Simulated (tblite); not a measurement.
# CH5Cl2FSi2 (SMILES C[SiH](Cl)[SiH](F)Cl): a chain of runs

Aim: a single-point energy (IPEA1-xTB), then a single-point energy (IPEA1-xTB), then the energy (IPEA1-xTB), then the energy (IPEA1-xTB), then a single-point energy (IPEA1-xTB), then the energy (IPEA1-xTB), then a single-point energy (IPEA1-xTB) of CH5Cl2FSi2. The setting varied is the dielectric constant. 

The calculation is run with tblite 0.8.0.

2 further runs of the same task are left out: 2 set aside as unsound or not needed.

### 1 The structure to begin with

CH5Cl2FSi2: 11 atoms, total charge 0, spin state singlet. SMILES: `C[SiH](Cl)[SiH](F)Cl`. The shape comes from a force field and isn't a relaxed structure. This is one conformer, not always the lowest.

Bond lengths: C1–Si2 1.859 Å, Si2–Cl3 2.062 Å, Si2–Si4 2.242 Å, Si4–F5 1.614 Å, Si4–Cl6 2.078 Å, C1–H7 1.113 Å, C1–H8 1.119 Å, C1–H9 1.045 Å, Si2–H10 1.496 Å, Si4–H11 1.488 Å. Some angles: C1–Si2–Cl3 106.4°, C1–Si2–Si4 112.1°, Cl3–Si2–Si4 112.2°, Si2–Si4–F5 112.0°, Si2–Si4–Cl6 109.9°, F5–Si4–Cl6 105.9°, C1–Si2–H10 107.9°, Cl3–Si2–H10 104.7°, Si4–Si2–H10 113.1°, Si2–C1–H7 110.4°.

### 2 A single-point energy at IPEA1-xTB (GB ε = 1.5) (run 1)

molecule.xyz

```xyz
11

C      0.143500    -0.697900     1.538000
Si     0.794300    -0.145000    -0.112700
Cl     1.623200    -1.811200    -1.001000
Si    -0.804400     0.782400    -1.381600
F     -0.205500     1.416800    -2.739100
Cl    -1.690600     2.359600    -0.359200
H     -0.287900     0.163900     2.094100
H     -0.685000    -1.435700     1.390300
H      0.841300    -1.161300     2.163500
H      1.953200     0.769500     0.132000
H     -1.856900    -0.214200    -1.716400
```

script.py

```python
import json
import numpy as np
from tblite.interface import Calculator
from tblite.interface import symbols_to_numbers

symbols = list(map(str, np.loadtxt("molecule.xyz", skiprows=2, usecols=0, dtype=str, ndmin=1)))
numbers = np.array(symbols_to_numbers(symbols))
positions = np.loadtxt("molecule.xyz", skiprows=2, usecols=(1, 2, 3), ndmin=2) / 0.52917721

xtb = Calculator("IPEA1-xTB", numbers, positions, charge=0, uhf=0)
xtb.add("gb-solvation", 1.5, "p16")
sp = xtb.singlepoint()

print(f"E(total): {sp.get('energy') * 627.5095:.8f} kcal/mol")
eps = np.atleast_2d(sp.get("orbital-energies")) * 27.211386
occ = np.atleast_2d(sp.get("orbital-occupations"))
filled = occ.sum(axis=0) if eps.shape[0] == 1 else occ[0]
homo = np.nonzero(filled > 0.5)[0].max()
print(f"HOMO {eps[0, homo]:.4f} eV")
if homo + 1 < eps.shape[1]:
    print(f"LUMO {eps[0, homo + 1]:.4f} eV, gap {eps[0, homo + 1] - eps[0, homo]:.4f} eV")
mu = sp.get("dipole") * 2.541746
print(f"|mu|: {np.linalg.norm(mu):.4f} D, components " + " ".join(f"{c:.4f}" for c in mu))
q = sp.get("charges")
print("Charges:", " ".join(f"{s}{i + 1}={c:+.4f}" for i, (s, c) in enumerate(zip(symbols, q))))
out = {k: np.asarray(sp.get(k)).tolist() for k in ("energy", "gradient", "charges", "dipole", "orbital-energies", "orbital-occupations")}
out.update(symbols=symbols, positions=(positions * 0.529177210903).tolist())
json.dump(out, open("results.json", "w"))
```

Run with:

```console
$ python script.py
```

The program printed:

```text
------------------------------------------------------------
  cycle        total energy    energy error   density error
------------------------------------------------------------
      1     -23.36125056801  -2.3513874E+01   4.7933784E-01
      2     -23.42304239089  -6.1791823E-02   2.7190482E-01
      3     -23.40554826026   1.7494131E-02   1.1197387E-01
      4     -23.43286553000  -2.7317270E-02   1.3559693E-02
      5     -23.43349635114  -6.3082114E-04   4.3671966E-03
      6     -23.43351282386  -1.6472723E-05   1.4177038E-03
      7     -23.43352070086  -7.8769980E-06   5.4457933E-04
      8     -23.43352138806  -6.8719557E-07   1.0609479E-04
      9     -23.43352140254  -1.4483952E-08   6.1540947E-05
     10     -23.43352141898  -1.6435934E-08   8.4095768E-06
------------------------------------------------------------

 total:                                   0.030 sec
E(total): -14704.75730886 kcal/mol
HOMO -11.3480 eV
LUMO -6.7044 eV, gap 4.6436 eV
|mu|: 2.3507 D, components -1.1538 -0.8383 1.8686
Charges: C1=-0.1081 Si2=+0.1797 Cl3=-0.1339 Si4=+0.3208 F5=-0.1692 Cl6=-0.1252 H7=+0.0398 H8=+0.0459 H9=+0.0493 H10=-0.0572 H11=-0.0420
```

It took 0.32 s on 1 thread of Intel Xeon at 2.50GHz (Skylake/Cascade Lake), shared host.

### 3 A single-point energy at IPEA1-xTB (GB ε = 2) (run 2)

molecule.xyz is that of step 2.

script.py

```python
"""IPEA1-xTB single point"""
import json
import numpy as np
from tblite.interface import Calculator
from tblite.interface import symbols_to_numbers

symbols = list(map(str, np.loadtxt("molecule.xyz", skiprows=2, usecols=0, dtype=str, ndmin=1)))
numbers = np.array(symbols_to_numbers(symbols))
positions = np.loadtxt("molecule.xyz", skiprows=2, usecols=(1, 2, 3), ndmin=2) / 0.52917721

calc = Calculator("IPEA1-xTB", numbers, positions, charge=0, uhf=0)
calc.add("gb-solvation", 2, "p16")
res = calc.singlepoint()

print(f"Energy: {res.get('energy') * 2625.4996:.8f} kJ/mol")
eps = np.atleast_2d(res.get("orbital-energies")) * 27.211386
occ = np.atleast_2d(res.get("orbital-occupations"))
filled = occ.sum(axis=0) if eps.shape[0] == 1 else occ[0]
homo = np.nonzero(filled > 0.5)[0].max()
print(f"HOMO {eps[0, homo]:.4f} eV")
if homo + 1 < eps.shape[1]:
    print(f"LUMO {eps[0, homo + 1]:.4f} eV, gap {eps[0, homo + 1] - eps[0, homo]:.4f} eV")
mu = res.get("dipole") * 2.541746
print(f"|mu|: {np.linalg.norm(mu):.4f} D, components " + " ".join(f"{c:.4f}" for c in mu))
q = res.get("charges")
print("Charges:", " ".join(f"{s}{i + 1}={c:+.4f}" for i, (s, c) in enumerate(zip(symbols, q))))
out = {k: np.asarray(res.get(k)).tolist() for k in ("energy", "gradient", "charges", "dipole", "orbital-energies", "orbital-occupations")}
out.update(symbols=symbols, positions=(positions * 0.529177210903).tolist())
json.dump(out, open("results.json", "w"))
```

Run with:

```console
$ python script.py
```

The program printed:

```text
------------------------------------------------------------
  cycle        total energy    energy error   density error
------------------------------------------------------------
      1     -23.36297499920  -2.3515598E+01   4.7933784E-01
      2     -23.42400729705  -6.1032298E-02   2.7164277E-01
      3     -23.40758145266   1.6425844E-02   1.1034932E-01
      4     -23.43328077855  -2.5699326E-02   1.3473009E-02
      5     -23.43389605153  -6.1527298E-04   4.3457373E-03
      6     -23.43391277755  -1.6726026E-05   1.4177482E-03
      7     -23.43392114818  -8.3706298E-06   5.0475481E-04
      8     -23.43392167102  -5.2284248E-07   9.5728898E-05
      9     -23.43392168294  -1.1915382E-08   5.7091631E-05
     10     -23.43392169707  -1.4133118E-08   7.3886816E-06
------------------------------------------------------------

 total:                                   0.025 sec
Energy: -61525.75204210 kJ/mol
HOMO -11.3210 eV
LUMO -6.6804 eV, gap 4.6406 eV
|mu|: 2.3728 D, components -1.1675 -0.8410 1.8867
Charges: C1=-0.1075 Si2=+0.1822 Cl3=-0.1375 Si4=+0.3234 F5=-0.1715 Cl6=-0.1273 H7=+0.0405 H8=+0.0466 H9=+0.0495 H10=-0.0577 H11=-0.0408
```

It took 0.31 s on 1 thread of Intel Xeon at 2.50GHz (Skylake/Cascade Lake), shared host.

Run 3 isn't shown in full; the table further down has it.

### 4 A single-point energy at IPEA1-xTB (GB ε = 8) (run 4)

start.xyz

```xyz
11
start geometry
C      0.143500    -0.697900     1.538000
Si     0.794300    -0.145000    -0.112700
Cl     1.623200    -1.811200    -1.001000
Si    -0.804400     0.782400    -1.381600
F     -0.205500     1.416800    -2.739100
Cl    -1.690600     2.359600    -0.359200
H     -0.287900     0.163900     2.094100
H     -0.685000    -1.435700     1.390300
H      0.841300    -1.161300     2.163500
H      1.953200     0.769500     0.132000
H     -1.856900    -0.214200    -1.716400
```

calc.py

```python
import json
import numpy as np
from tblite.interface import Calculator
from tblite.interface import symbols_to_numbers

symbols = list(map(str, np.loadtxt("start.xyz", skiprows=2, usecols=0, dtype=str, ndmin=1)))
numbers = np.array(symbols_to_numbers(symbols))
positions = np.loadtxt("start.xyz", skiprows=2, usecols=(1, 2, 3), ndmin=2) / 0.5291772

tb = Calculator("IPEA1-xTB", numbers, positions, charge=0, uhf=0)
tb.add("gb-solvation", 8, "p16")
res = tb.singlepoint()

print(f"total energy: {res.get('energy') * 27.211386:.8f} eV")
eps = np.atleast_2d(res.get("orbital-energies")) * 27.211386
occ = np.atleast_2d(res.get("orbital-occupations"))
filled = occ.sum(axis=0) if eps.shape[0] == 1 else occ[0]
homo = np.nonzero(filled > 0.5)[0].max()
print(f"HOMO {eps[0, homo]:.4f} eV")
if homo + 1 < eps.shape[1]:
    print(f"LUMO {eps[0, homo + 1]:.4f} eV, gap {eps[0, homo + 1] - eps[0, homo]:.4f} eV")
mu = res.get("dipole") * 2.541746
print(f"|mu|: {np.linalg.norm(mu):.4f} D, components " + " ".join(f"{c:.4f}" for c in mu))
q = res.get("charges")
print("Charges:", " ".join(f"{s}{i + 1}={c:+.4f}" for i, (s, c) in enumerate(zip(symbols, q))))
out = {k: np.asarray(res.get(k)).tolist() for k in ("energy", "gradient", "charges", "dipole", "orbital-energies", "orbital-occupations")}
out.update(symbols=symbols, positions=(positions * 0.529177210903).tolist())
json.dump(out, open("results.json", "w"))
```

Run with:

```console
$ python calc.py
```

The program printed:

```text
------------------------------------------------------------
  cycle        total energy    energy error   density error
------------------------------------------------------------
      1     -23.36685495809  -2.3519478E+01   4.7933783E-01
      2     -23.42610225387  -5.9247296E-02   2.7110302E-01
      3     -23.41180442781   1.4297826E-02   1.0684109E-01
      4     -23.43427744250  -2.2473015E-02   1.3271723E-02
      5     -23.43485725466  -5.7981217E-04   4.3521887E-03
      6     -23.43487501561  -1.7760946E-05   1.4205755E-03
      7     -23.43488420027  -9.1846627E-06   4.1351878E-04
      8     -23.43488448194  -2.8166834E-07   6.3328909E-05
      9     -23.43488448723  -5.2844769E-09   3.8006260E-05
     10     -23.43488449332  -6.0931669E-09   4.3089857E-06
------------------------------------------------------------

 total:                                   0.028 sec
total energy: -637.69568781 eV
HOMO -11.2563 eV
LUMO -6.6236 eV, gap 4.6327 eV
|mu|: 2.4287 D, components -1.2025 -0.8467 1.9328
Charges: C1=-0.1059 Si2=+0.1882 Cl3=-0.1462 Si4=+0.3296 F5=-0.1771 Cl6=-0.1324 H7=+0.0421 H8=+0.0484 H9=+0.0499 H10=-0.0589 H11=-0.0377
```

It took 0.35 s on 1 thread of Intel Xeon at 2.50GHz (Skylake/Cascade Lake), shared host.

Runs 5 to 6 aren't shown in full; the table further down has their settings and results.

### 5 A single-point energy at IPEA1-xTB (GB ε = 80) (run 7)

input.xyz

```xyz
11
start geometry
C      0.143500    -0.697900     1.538000
Si     0.794300    -0.145000    -0.112700
Cl     1.623200    -1.811200    -1.001000
Si    -0.804400     0.782400    -1.381600
F     -0.205500     1.416800    -2.739100
Cl    -1.690600     2.359600    -0.359200
H     -0.287900     0.163900     2.094100
H     -0.685000    -1.435700     1.390300
H      0.841300    -1.161300     2.163500
H      1.953200     0.769500     0.132000
H     -1.856900    -0.214200    -1.716400
```

calc.py

```python
import json
import numpy as np
from tblite.interface import Calculator
from tblite.interface import symbols_to_numbers

symbols = list(map(str, np.loadtxt("input.xyz", skiprows=2, usecols=0, dtype=str, ndmin=1)))
numbers = np.array(symbols_to_numbers(symbols))
positions = np.loadtxt("input.xyz", skiprows=2, usecols=(1, 2, 3), ndmin=2) / 0.5291772

calculator = Calculator("IPEA1-xTB", numbers, positions, charge=0, uhf=0)
calculator.add("gb-solvation", 80, "p16")
wfn = calculator.singlepoint()

print(f"Total energy: {wfn.get('energy'):.8f} Eh")
eps = np.atleast_2d(wfn.get("orbital-energies")) * 27.211386
occ = np.atleast_2d(wfn.get("orbital-occupations"))
filled = occ.sum(axis=0) if eps.shape[0] == 1 else occ[0]
homo = np.nonzero(filled > 0.5)[0].max()
print("  MO   occupation   energy/eV")
for i in range(max(0, homo - 4), min(eps.shape[1], homo + 5)):
    print(f"{i + 1:4d} {filled[i]:10.4f} {eps[0, i]:12.4f}")
mu = wfn.get("dipole") * 2.541746
print(f"Dipole moment: {np.linalg.norm(mu):.4f} D, components " + " ".join(f"{c:.4f}" for c in mu))
q = wfn.get("charges")
print("Charges:", " ".join(f"{s}{i + 1}={c:+.4f}" for i, (s, c) in enumerate(zip(symbols, q))))
out = {k: np.asarray(wfn.get(k)).tolist() for k in ("energy", "gradient", "charges", "dipole", "orbital-energies", "orbital-occupations")}
out.update(symbols=symbols, positions=(positions * 0.529177210903).tolist())
json.dump(out, open("results.json", "w"))
```

Run with:

```console
$ python calc.py
```

The program printed:

```text
------------------------------------------------------------
  cycle        total energy    energy error   density error
------------------------------------------------------------
      1     -23.36801894939  -2.3520642E+01   4.7933783E-01
      2     -23.42671487266  -5.8695923E-02   2.7095433E-01
      3     -23.41298735779   1.3727515E-02   1.0582741E-01
      4     -23.43459507947  -2.1607722E-02   1.3210262E-02
      5     -23.43516422830  -5.6914883E-04   4.3708519E-03
      6     -23.43518238865  -1.8160354E-05   1.4227545E-03
      7     -23.43519173185  -9.3431927E-06   3.8691297E-04
      8     -23.43519197105  -2.3920655E-07   5.1411013E-05
      9     -23.43519197481  -3.7602028E-09   2.9240638E-05
     10     -23.43519197831  -3.4997676E-09   2.6994518E-06
------------------------------------------------------------

 total:                                   0.026 sec
Total energy: -23.43519198 Eh
  MO   occupation   energy/eV
  15     2.0000     -13.3914
  16     2.0000     -13.3407
  17     2.0000     -13.2097
  18     2.0000     -12.1306
  19     2.0000     -11.2358
  20     0.0000      -6.6059
  21     0.0000      -6.3478
  22     0.0000      -4.7906
  23     0.0000      -4.0684
Dipole moment: 2.4474 D, components -1.2143 -0.8483 1.9482
Charges: C1=-0.1053 Si2=+0.1900 Cl3=-0.1491 Si4=+0.3315 F5=-0.1789 Cl6=-0.1340 H7=+0.0427 H8=+0.0490 H9=+0.0501 H10=-0.0593 H11=-0.0367
```

Wall time 0.34 s (1 thread of Intel Xeon at 2.50GHz (Skylake/Cascade Lake), shared host).

### 6 The series

```
run                   level  dielectric constant  energy (Eh)  dipole moment (D)  HOMO energy (eV)  LUMO energy (eV)  wall time
  1  IPEA1-xTB (GB ε = 1.5)                  1.5   -23.433521               2.35            -11.35             -6.70     0.32 s
  2    IPEA1-xTB (GB ε = 2)                    2   -23.433922               2.37            -11.32             -6.68     0.31 s
  3    IPEA1-xTB (GB ε = 4)                    4   -23.434553               2.41            -11.28             -6.64     0.35 s
  4    IPEA1-xTB (GB ε = 8)                    8   -23.434884               2.43            -11.26             -6.62     0.35 s
  5   IPEA1-xTB (GB ε = 20)                   20   -23.435088               2.44            -11.24             -6.61     0.39 s
  6   IPEA1-xTB (GB ε = 40)                   40   -23.435157               2.45            -11.24             -6.61     0.33 s
  7   IPEA1-xTB (GB ε = 80)                   80   -23.435192               2.45            -11.24             -6.61     0.34 s
```

### 7 Results

```
                                  quantity         value
            run 7, IPEA1-xTB: total energy  -23.43519 Eh
           run 7, IPEA1-xTB: dipole moment        2.45 D
             run 7, IPEA1-xTB: HOMO energy     -11.24 eV
             run 7, IPEA1-xTB: LUMO energy      -6.61 eV
           run 7, IPEA1-xTB: HOMO–LUMO gap       4.63 eV
run 7, IPEA1-xTB: largest force on an atom    2.720 eV/Å
```

**Reading.** Over the runs the total energy spans 0.045 eV. All runs together took 2.4 s, the longest 0.39 s.
